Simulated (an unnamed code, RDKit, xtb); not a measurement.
**C5H6ClFO: which of the isomers drawn lies lowest?**

Which of a sample of isomers of C5H6ClFO is the most stable in the gas at 298.15 K, and what are its properties? The sample is small against all isomers, and the most stable one of this formula need not be in it.

The funnel: GFN2-xTB relaxations, single points with a density functional, relaxations at PBE-D3(BJ)/def2-SVP, harmonic vibrations (at GFN2-xTB), and a last energy at a higher level. All values are calculated.

### 1 Drawing up candidates

Isomers were taken from a list of plausible structures; this is a sample, not all of them. That gives 14 candidates.

| label | SMILES | spin |
| --- | --- | --- |
| c057 | O=CC/C=C(/F)CCl | singlet |
| c139 | CC/C=C(/F)C(=O)Cl | singlet |
| c193 | O=C1C[C@@H](CCl)[C@@H]1F | singlet |
| c286 | CC/C(Cl)=C(/F)C=O | singlet |
| c340 | O=C(Cl)[C@H]1C[C@H](F)C1 | singlet |
| c373 | C#C[C@@H](CO)[C@H](F)Cl | singlet |
| c444 | O=C/C=C/[C@H](Cl)CF | singlet |
| c512 | C=CO/C(Cl)=C/CF | singlet |
| c579 | C=C(F)OC/C=C/Cl | singlet |
| c701 | CC(C)=C(Cl)C(=O)F | singlet |
| c720 | CO[C@@H]1C=C(F)[C@@H]1Cl | singlet |
| c957 | C/C(C=O)=C(\Cl)CF | singlet |
| c966 | CC[C@H](Cl)C(F)=C=O | singlet |
| c996 | F[C@@H]1COC=C(Cl)C1 | singlet |

Candidates are built by distance geometry, with a force field where one applies, in up to four conformers (letters a to d).

### 2 Search with GFN2-xTB

All 43 starts are relaxed the same way. One of them, c193d (taken from a list of plausible isomers, embedded by distance geometry and MMFF94), in full:

Contents of start.xyz:

```xyz
14
c193d
C     -0.403257     0.967360     1.067907
C     -0.890675    -0.510619     1.378649
C     -0.572231    -0.811876    -0.173373
C     -1.581670    -1.585606    -0.937057
C     -0.452270     0.720338    -0.485617
Cl    -3.264067    -0.894715    -0.908193
F      0.697829     1.074088    -1.066045
O     -0.100440     1.882321     1.792848
H     -0.232385    -1.000394     2.031364
H     -1.860130    -0.491196     1.717827
H      0.372331    -1.275277    -0.297100
H     -1.338179    -1.602203    -2.028594
H     -1.653666    -2.582716    -0.592212
H     -1.289450     1.227236    -0.907755
```

Command:

```sh
xtb start.xyz --gfn 2 --opt
```

The program printed (excerpt; [...] marks lines left out):

```text
* xtb version 6.7.1
[...]
          :  # basis functions                  44          :
[...]
          :  # electrons                        46          :
[...]
          :  Hamiltonian                  GFN2-xTB          :
[...]
          :  net charge                          0          :
          :  unpaired electrons                  0          :
[...]
   *** convergence criteria satisfied after 14 iterations ***
[...]
   *** GEOMETRY OPTIMIZATION CONVERGED AFTER 7 ITERATIONS ***
[...]
   *** convergence criteria satisfied after 3 iterations ***
[...]
         ::                     SUMMARY                     ::
         :::::::::::::::::::::::::::::::::::::::::::::::::::::
         :: total energy             -27.084947440713 Eh    ::
         :: gradient norm              0.000909416931 Eh/a0 ::
         :: HOMO-LUMO gap              3.705285928022 eV    ::
         ::.................................................::
         :: SCC energy               -27.307633966663 Eh    ::
         :: -> isotropic ES            0.039248123807 Eh    ::
         :: -> anisotropic ES         -0.000053605912 Eh    ::
         :: -> anisotropic XC          0.002227228796 Eh    ::
         :: -> dispersion             -0.010077434306 Eh    ::
         :: repulsion energy           0.222686525950 Eh    ::
         :: add. restraining           0.000000000000 Eh    ::
         :: total charge              -0.000000000000 e     ::
         :::::::::::::::::::::::::::::::::::::::::::::::::::::
[...]
        23        2.0000           -0.4179033             -11.3717 (HOMO)
        24                         -0.2817366              -7.6664 (LUMO)
[...]
     #   Z          covCN         q      C6AA      α(0)
     1   6          3.029     0.243    22.923     7.853
     2   6          3.974    -0.106    22.446     6.731
     3   6          4.096    -0.033    21.083     6.522
     4   6          3.713     0.021    20.356     6.447
     5   6          3.829     0.111    18.741     6.160
     6  17          0.914    -0.201   105.456    15.710
     7   9          0.783    -0.230    11.553     4.015
     8   8          0.856    -0.292    19.638     5.941
     9   1          0.925     0.082     1.955     2.187
    10   1          0.925     0.095     1.833     2.117
    11   1          0.924     0.074     2.043     2.235
    12   1          0.925     0.078     1.998     2.211
    13   1          0.925     0.077     2.011     2.217
    14   1          0.924     0.082     1.963     2.191
[...]
     #   Z sym  total        # sym  WBO       # sym  WBO       # sym  WBO
 ---------------------------------------------------------------------------
     1   6      3.922 --     8      1.928     2      0.981     5      0.936
     2   6      3.989 --     3      0.987     1      0.981     9      0.956
                            10      0.942
     3   6      3.988 --     4      1.013     2      0.987     5      0.967
                            11      0.959
     4   6      3.940 --     3      1.013    13      0.975    12      0.974
                             6      0.950
     5   6      3.901 --     3      0.967     7      0.944    14      0.940
                             1      0.936
     6  17      1.005 --     4      0.950
     7   9      1.033 --     5      0.944
     8   8      2.159 --     1      1.928
     9   1      0.993 --     2      0.956
[...]
molecular dipole:
                 x           y           z       tot (Debye)
 q only:       -0.111      -1.403      -0.033
   full:       -0.331      -1.600      -0.196       4.183
molecular quadrupole (traceless):
[...]
          | TOTAL ENERGY              -27.084947440713 Eh   |
          | GRADIENT NORM               0.000909416931 Eh/α |
          | HOMO-LUMO GAP               3.705285928022 eV   |
           -------------------------------------------------
[...]
```

### 3 The minima found

43 of the 43 relaxations converged; 2 ended on a minimum already found. 41 distinct structures remain, the lowest 22 here:

| label | start | SMILES after | spin | energy (kcal/mol) |
| --- | --- | --- | --- | --- |
| c996b | drawn | F[C@@H]1COC=C(Cl)C1 | singlet | 0.0 |
| c996a | drawn | F[C@@H]1COC=C(Cl)C1 | singlet | 1.4 |
| c340b | drawn | O=C(Cl)[C@H]1C[C@H](F)C1 | singlet | 2.2 |
| c701a | drawn | CC(C)=C(Cl)C(=O)F | singlet | 4.3 |
| c701b | drawn | CC(C)=C(Cl)C(=O)F | singlet | 5.4 |
| c139a | drawn | CC/C=C(/F)C(=O)Cl | singlet | 13.9 |
| c193d | drawn | O=C1C[C@@H](CCl)[C@@H]1F | singlet | 14.3 |
| c193b | drawn | O=C1C[C@@H](CCl)[C@@H]1F | singlet | 15.2 |
| c193c | drawn | O=C1C[C@@H](CCl)[C@@H]1F | singlet | 15.9 |
| c139b | drawn | CC/C=C(/F)C(=O)Cl | singlet | 17.0 |
| c286a | drawn | CC/C(Cl)=C(/F)C=O | singlet | 21.2 |
| c957c | drawn | C/C(C=O)=C(\Cl)CF | singlet | 21.5 |
| c957b | drawn | C/C(C=O)=C(\Cl)CF | singlet | 21.6 |
| c957a | drawn | C/C(C=O)=C(\Cl)CF | singlet | 23.0 |
| c286b | drawn | CC/C(Cl)=C(/F)C=O | singlet | 26.4 |
| c966d | drawn | CC[C@H](Cl)C(F)=C=O | singlet | 27.1 |
| c966c | drawn | CC[C@H](Cl)C(F)=C=O | singlet | 27.5 |
| c057a | drawn | O=CC/C=C(/F)CCl | singlet | 27.5 |
| c966b | drawn | CC[C@H](Cl)C(F)=C=O | singlet | 27.7 |
| c966a | drawn | CC[C@H](Cl)C(F)=C=O | singlet | 27.8 |
| c057b | drawn | O=CC/C=C(/F)CCl | singlet | 28.2 |
| c057c | drawn | O=CC/C=C(/F)CCl | singlet | 28.7 |

### 4 Screening with a density functional

A choice of the minima (the low ones first, few conformers of a pattern, up to a cap) and the lowest that fell apart get a single point at r2SCAN-D4/def2-SVP on the tight-binding geometry, and one at HF/STO-3G for comparison. The lowest singlets are also tried as triplets at the same geometry (label ending in t). Within 30 kcal/mol but not screened, among others: c193c, c957a, c966b, c966a, c057b, c057c, c057d, c512c, c512d, c512a and 1 more. The first, c996b:

Contents of input.yaml:

```yaml
crystal:
  periodic: [false, false, false]
  atoms:
    - {symbol: C, position_ang: [-1.792789, -0.194767, 0.804433]}
    - {symbol: C, position_ang: [-0.562907, -0.927625, 1.346787]}
    - {symbol: C, position_ang: [0.063634, -1.321850, -0.872414]}
    - {symbol: C, position_ang: [-0.513677, -0.196879, -1.283408]}
    - {symbol: C, position_ang: [-1.395769, 0.642516, -0.409128]}
    - {symbol: Cl, position_ang: [-0.305345, 0.345039, -2.913414]}
    - {symbol: F, position_ang: [-2.298614, 0.616980, 1.794719]}
    - {symbol: O, position_ang: [-0.023750, -1.813598, 0.390373]}
    - {symbol: H, position_ang: [-2.582057, -0.913093, 0.552379]}
    - {symbol: H, position_ang: [0.192060, -0.185240, 1.638847]}
    - {symbol: H, position_ang: [-0.823330, -1.533082, 2.217813]}
    - {symbol: H, position_ang: [0.655828, -1.958579, -1.510640]}
    - {symbol: H, position_ang: [-2.280097, 0.963390, -0.961916]}
    - {symbol: H, position_ang: [-0.872040, 1.542882, -0.073520]}
basis:
  gaussian: {orbitals: def2-SVP}
scf: {lower_state_search: "off"}
hamiltonian: {xc: {name: r2SCAN}, dispersion: d4}
```

Command:

```sh
dft run input.yaml --threads 4 --pin off --max-ram 7830MiB --events-out events.jsonl --progress --plain --runs-dir runs
```

The program printed (excerpt; [...] marks lines left out):

```text
Warning: RAYON_NUM_THREADS=4 ignored (pool sized by the plan → 4); use --threads N
Functional definition: r2SCAN
  name "r2SCAN"
[...]
1624 factors; their error is unknown
[...]
mean field -22550.98925638 eV, -828.7335695625 hartree, gradient 7.4e-6 eV, S^2 0.000000; 0 other end points of the search recorded, 0 dependent functions left out
reference -22550.98926561 eV, -828.7335699017 hartree; 35, 35 occupied and 111, 111 virtual orbitals, 1624 factors
Total energy: -22551.08642373 eV, -828.7371403967 hartree
Checks for a lower state left out: stability, starts, cluster_reference, orbital_swaps, neighbouring_geometries, increment
```

It took 1.9 s on 4 threads of Arm Neoverse V2, shared host; peak memory 0.2 GiB.

Relative energies in kcal/mol, each column from its lowest structure that stays in one piece:

| label | SMILES | spin | GFN2-xTB | HF/STO-3G | r2SCAN-D4/def2-SVP |
| --- | --- | --- | --- | --- | --- |
| c701a | CC(C)=C(Cl)C(=O)F | singlet | 4.3 | 17.0 | 0.0 |
| c701b | CC(C)=C(Cl)C(=O)F | singlet | 5.4 | 19.3 | 1.5 |
| c139a | CC/C=C(/F)C(=O)Cl | singlet | 13.9 | 20.7 | 11.3 |
| c340b | O=C(Cl)[C@H]1C[C@H](F)C1 | singlet | 2.2 | 1.6 | 11.9 |
| c139b | CC/C=C(/F)C(=O)Cl | singlet | 17.0 | 25.4 | 14.5 |
| c996b | F[C@@H]1COC=C(Cl)C1 | singlet | 0.0 | 0.0 | 18.8 |
| c996a | F[C@@H]1COC=C(Cl)C1 | singlet | 1.4 | 0.2 | 18.9 |
| c286a | CC/C(Cl)=C(/F)C=O | singlet | 21.2 | 30.4 | 21.0 |
| c957c | C/C(C=O)=C(\Cl)CF | singlet | 21.5 | 36.8 | 22.9 |
| c957b | C/C(C=O)=C(\Cl)CF | singlet | 21.6 | 36.6 | 23.4 |
| c286b | CC/C(Cl)=C(/F)C=O | singlet | 26.4 | 32.0 | 23.6 |
| c193d | O=C1C[C@@H](CCl)[C@@H]1F | singlet | 14.3 | 7.5 | 24.3 |
| c193b | O=C1C[C@@H](CCl)[C@@H]1F | singlet | 15.2 | 7.5 | 25.6 |
| c057a | O=CC/C=C(/F)CCl | singlet | 27.5 | 33.8 | 27.8 |
| c966c | CC[C@H](Cl)C(F)=C=O | singlet | 27.5 | 36.4 | 37.7 |
| c966d | CC[C@H](Cl)C(F)=C=O | singlet | 27.1 | 36.3 | 38.0 |
| c701at | CC(C)=C(Cl)C(=O)F | triplet | – | – | 72.3 |
| c139at | CC/C=C(/F)C(=O)Cl | triplet | – | – | 82.7 |

Measured from c701a, GFN2-xTB misplaces c996b by 23 kcal/mol against r2SCAN-D4/def2-SVP, so minima dropped on its energies alone could hide the lowest isomer.

### 5 Refinement at PBE-D3(BJ)/def2-SVP

4 candidates are relaxed at PBE-D3(BJ)/def2-SVP (chosen among the lowest in one piece, one conformer a pattern). The first, c701a:

Contents of input.yaml:

```yaml
crystal:
  periodic: [false, false, false]
  atoms:
    - {symbol: C, position_ang: [-0.026336, 0.598351, 1.385483]}
    - {symbol: C, position_ang: [0.640124, -0.563822, 0.730286]}
    - {symbol: C, position_ang: [2.025259, -0.329286, 0.240292]}
    - {symbol: C, position_ang: [0.013509, -1.752748, 0.587606]}
    - {symbol: C, position_ang: [-1.339390, -1.993725, 1.066266]}
    - {symbol: Cl, position_ang: [0.781255, -3.107407, -0.189955]}
    - {symbol: F, position_ang: [-1.772100, -3.254008, 0.795810]}
    - {symbol: O, position_ang: [-2.069822, -1.250275, 1.638533]}
    - {symbol: H, position_ang: [-0.258932, 0.368386, 2.424686]}
    - {symbol: H, position_ang: [0.613830, 1.475350, 1.346924]}
    - {symbol: H, position_ang: [-0.977924, 0.821178, 0.905838]}
    - {symbol: H, position_ang: [1.999535, 0.388842, -0.579291]}
    - {symbol: H, position_ang: [2.494797, -1.243268, -0.108566]}
    - {symbol: H, position_ang: [2.626787, 0.105811, 1.036829]}
basis:
  gaussian: {orbitals: def2-SVP}
hamiltonian: {xc: {name: PBE}, dispersion: d3bj}
scf: {lower_state_search: "off"}
relax: {f_tol: 0.006}
```

Command:

```sh
dft run input.yaml --threads 4 --pin off --max-ram 7830MiB --events-out events.jsonl --progress --plain --runs-dir runs
```

The program printed (excerpt; [...] marks lines left out):

```text
Warning: RAYON_NUM_THREADS=4 ignored (pool sized by the plan → 4); use --threads N
[...]
Functional definition: PBE
  name "PBE"
[...]
1624 factors; their error is unknown
[...]
mean field -22541.26822327 eV, -828.3763281850 hartree, gradient 4.1e-6 eV, S^2 0.000000; 0 other end points of the search recorded, 0 dependent functions left out
[...]
reference -22541.26825540 eV, -828.3763293657 hartree; 35, 35 occupied and 111, 111 virtual orbitals, 1624 factors
relax step   1: F+E_penalty+E_count = -22541.64354115 eV  Δ(F+E_penalty+E_count) = +0.000e0 eV  max|allowed force component| = 1.141e0 eV/Å  Δτ_max = 0.0000 Å  (21 SCF iters, accepted)
[...]
relax step   5: F+E_penalty+E_count = -22541.73793327 eV  Δ(F+E_penalty+E_count) = -6.867e-4 eV  max|allowed force component| = 2.748e-2 eV/Å  Δτ_max = 0.0067 Å  (24 SCF iters, accepted)
[...]
Atom 5 at     0.812695    -3.146055    -0.166279 Å, force     0.000031     0.000257    -0.000044 eV/Å
Atom 6 at    -1.780653    -3.297440     0.850914 Å, force    -0.000286    -0.000910    -0.000140 eV/Å
Atom 7 at    -2.083529    -1.239622     1.632112 Å, force    -0.000004    -0.000054    -0.000133 eV/Å
Atom 8 at    -0.331991     0.388803     2.418730 Å, force    -0.000247     0.000087    -0.000255 eV/Å
Atom 9 at     0.638314     1.492368     1.371777 Å, force     0.000056     0.000099     0.000109 eV/Å
Atom 10 at    -0.980110     0.879779     0.860105 Å, force    -0.000010     0.000156     0.000014 eV/Å
Atom 11 at     2.029323     0.501788    -0.509962 Å, force     0.000170    -0.000025    -0.000063 eV/Å
Atom 12 at     2.480104    -1.224931    -0.241343 Å, force    -0.000070    -0.000133    -0.000218 eV/Å
Atom 13 at     2.676570     0.004583     1.065041 Å, force     0.000007     0.000213     0.000049 eV/Å
Dipole moment:     0.540373     0.448849    -0.080113 e Å
Checks for a lower state left out: stability, starts, cluster_reference, orbital_swaps, neighbouring_geometries, increment
```

Wall time 22 s (4 threads of Arm Neoverse V2, shared host); peak memory 0.2 GiB.

Energy change by step (eV): 0.0000, -0.0849, -0.0935, -0.0937, -0.0944, -0.0945, -0.0946, -0.0944, -0.0948, -0.0949, -0.0950, -0.0951, -0.0951, -0.0950, -0.0951, -0.0951, -0.0951.

After the run. Bond lengths: C1–C2 1.508 Å, C2–C3 1.498 Å, C2–C4 1.371 Å, C4–C5 1.480 Å, C4–Cl6 1.753 Å, C5–F7 1.356 Å, C5–O8 1.205 Å, C1–H9 1.108 Å, C1–H10 1.106 Å, C1–H11 1.108 Å, C3–H12 1.112 Å, C3–H13 1.103 Å, C3–H14 1.111 Å. Some angles: C1–C2–C3 115.8°, C1–C2–C4 122.2°, C3–C2–C4 121.9°, C2–C4–C5 122.5°, C2–C4–Cl6 121.6°, C5–C4–Cl6 115.8°, C4–C5–F7 112.9°, C4–C5–O8 126.9°, F7–C5–O8 120.3°, C2–C1–H9 111.5°.

### 6 The relaxed candidates

| label | spin | r2SCAN-D4/def2-SVP (kcal/mol) | PBE-D3(BJ)/def2-SVP, relaxed (kcal/mol) | time |
| --- | --- | --- | --- | --- |
| c701a | singlet | 0.0 | 0.0 | 22 s |
| c340b | singlet | 11.9 | 9.9 | 24 s |
| c139a | singlet | 11.3 | 9.9 | 20 s |
| c996b | singlet | 18.8 | 19.2 | 11 s |

c701a: Bond lengths: C1–C2 1.508 Å, C2–C3 1.498 Å, C2–C4 1.371 Å, C4–C5 1.480 Å, C4–Cl6 1.753 Å, C5–F7 1.356 Å, C5–O8 1.205 Å, C1–H9 1.108 Å, C1–H10 1.106 Å, C1–H11 1.108 Å, C3–H12 1.112 Å, C3–H13 1.103 Å, C3–H14 1.111 Å. Some angles: C1–C2–C3 115.8°, C1–C2–C4 122.2°, C3–C2–C4 121.9°, C2–C4–C5 122.5°, C2–C4–Cl6 121.6°, C5–C4–Cl6 115.8°, C4–C5–F7 112.9°, C4–C5–O8 126.9°, F7–C5–O8 120.3°, C2–C1–H9 111.5°.

c340b: Bond lengths: C1–C2 1.507 Å, C2–C3 1.551 Å, C3–C4 1.542 Å, C2–C5 1.565 Å, C4–C5 1.542 Å, C1–Cl6 1.822 Å, C4–F7 1.378 Å, C1–O8 1.196 Å, C2–H9 1.108 Å, C3–H10 1.106 Å, C3–H11 1.107 Å, C4–H12 1.112 Å, C5–H13 1.107 Å, C5–H14 1.107 Å. Some angles: C1–C2–C3 113.8°, C1–C2–C5 112.9°, C3–C2–C5 88.8°, C2–C1–Cl6 110.8°, C2–C1–O8 128.3°, Cl6–C1–O8 120.9°, C2–C3–C4 88.2°, C3–C4–C5 90.0°, C3–C4–F7 116.7°, C5–C4–F7 116.2°.

c139a: Bond lengths: C1–C2 1.541 Å, C2–C3 1.499 Å, C3–C4 1.356 Å, C4–C5 1.484 Å, C5–Cl6 1.800 Å, C4–F7 1.343 Å, C5–O8 1.204 Å, C1–H9 1.108 Å, C1–H10 1.109 Å, C1–H11 1.108 Å, C2–H12 1.107 Å, C2–H13 1.110 Å, C3–H14 1.104 Å. Some angles: C1–C2–C3 112.4°, C2–C3–C4 127.8°, C3–C4–C5 124.4°, C3–C4–F7 119.7°, C5–C4–F7 115.8°, C4–C5–Cl6 112.7°, C4–C5–O8 125.9°, Cl6–C5–O8 121.4°, C1–C2–H12 108.8°, C1–C2–H13 109.4°.

c996b: Bond lengths: C1–C2 1.530 Å, C3–C4 1.354 Å, C1–C5 1.527 Å, C4–C5 1.504 Å, C4–Cl6 1.746 Å, C1–F7 1.390 Å, C2–O8 1.427 Å, C3–O8 1.363 Å, C1–H9 1.113 Å, C2–H10 1.115 Å, C2–H11 1.106 Å, C3–H12 1.099 Å, C5–H13 1.110 Å, C5–H14 1.113 Å. Some angles: C1–C2–O8 111.7°, C2–C1–C5 110.3°, C2–C1–F7 108.3°, C5–C1–F7 110.3°, C3–C4–C5 123.0°, C3–C4–Cl6 119.9°, C5–C4–Cl6 117.1°, C4–C3–O8 124.1°, C1–C5–C4 109.0°, C2–O8–C3 114.8°.

### 7 Harmonic analysis of the finalists

The lowest few in one piece go on as finalists (c996b drops out). In this search the thermal terms come from GFN2-xTB at its own nearest minimum. The first, c701a:

Contents of start.xyz:

```xyz
14
c701a
C     -0.035194     0.614603     1.374978
C      0.637492    -0.566889     0.723648
C      2.030795    -0.331805     0.225260
C      0.016032    -1.782432     0.593970
C     -1.359255    -2.029373     1.081791
Cl     0.812695    -3.146055    -0.166279
F     -1.780653    -3.297440     0.850914
O     -2.083529    -1.239622     1.632112
H     -0.331991     0.388803     2.418730
H      0.638314     1.492368     1.371777
H     -0.980110     0.879779     0.860105
H      2.029323     0.501788    -0.509962
H      2.480104    -1.224931    -0.241343
H      2.676570     0.004583     1.065041
```

Command:

```sh
xtb start.xyz --gfn 2 --ohess tight
```

The program printed (excerpt; [...] marks lines left out):

```text
* xtb version 6.7.1
[...]
          :  # basis functions                  44          :
[...]
          :  # electrons                        46          :
[...]
          :  Hamiltonian                  GFN2-xTB          :
[...]
          :  net charge                          0          :
          :  unpaired electrons                  0          :
[...]
   *** convergence criteria satisfied after 13 iterations ***
[...]
   *** GEOMETRY OPTIMIZATION CONVERGED AFTER 6 ITERATIONS ***
[...]
   *** convergence criteria satisfied after 3 iterations ***
[...]
         ::                     SUMMARY                     ::
         :::::::::::::::::::::::::::::::::::::::::::::::::::::
         :: total energy             -27.100861363871 Eh    ::
         :: gradient norm              0.000518028471 Eh/a0 ::
         :: HOMO-LUMO gap              2.935394324571 eV    ::
         ::.................................................::
         :: SCC energy               -27.361287143279 Eh    ::
         :: -> isotropic ES            0.042344442288 Eh    ::
         :: -> anisotropic ES         -0.001338394916 Eh    ::
         :: -> anisotropic XC          0.001792491900 Eh    ::
         :: -> dispersion             -0.010237781013 Eh    ::
         :: repulsion energy           0.260425779409 Eh    ::
         :: add. restraining           0.000000000000 Eh    ::
         :: total charge              -0.000000000000 e     ::
         :::::::::::::::::::::::::::::::::::::::::::::::::::::
[...]
        23        2.0000           -0.4127025             -11.2302 (HOMO)
        24                         -0.3048291              -8.2948 (LUMO)
[...]
molecular dipole:
                 x           y           z       tot (Debye)
 q only:        1.311       1.534      -0.054
   full:        1.403       1.225      -0.191       4.759
molecular quadrupole (traceless):
[...]
          | TOTAL ENERGY              -27.100861363918 Eh   |
          | TOTAL ENTHALPY            -26.992315400169 Eh   |
          | TOTAL FREE ENERGY         -27.037330866739 Eh   |
          | GRADIENT NORM               0.000517930401 Eh/α |
[...]
```

### 8 Thermal terms of the finalists

As xtb prints them, at 298.15 K, with its own treatment of low modes:

| label | SMILES | spin | lowest mode (cm⁻¹) | zero-point (kcal/mol) | G − E (kcal/mol) |
| --- | --- | --- | --- | --- | --- |
| c701a | CC(C)=C(Cl)C(=O)F | singlet | 54 | 61.7 | 39.9 |
| c340b | O=C(Cl)[C@H]1C[C@H](F)C1 | singlet | 32 | 63.5 | 42.4 |
| c139a | CC/C=C(/F)C(=O)Cl | singlet | 13 | 62.3 | 40.5 |

[end of part 1 of 2]
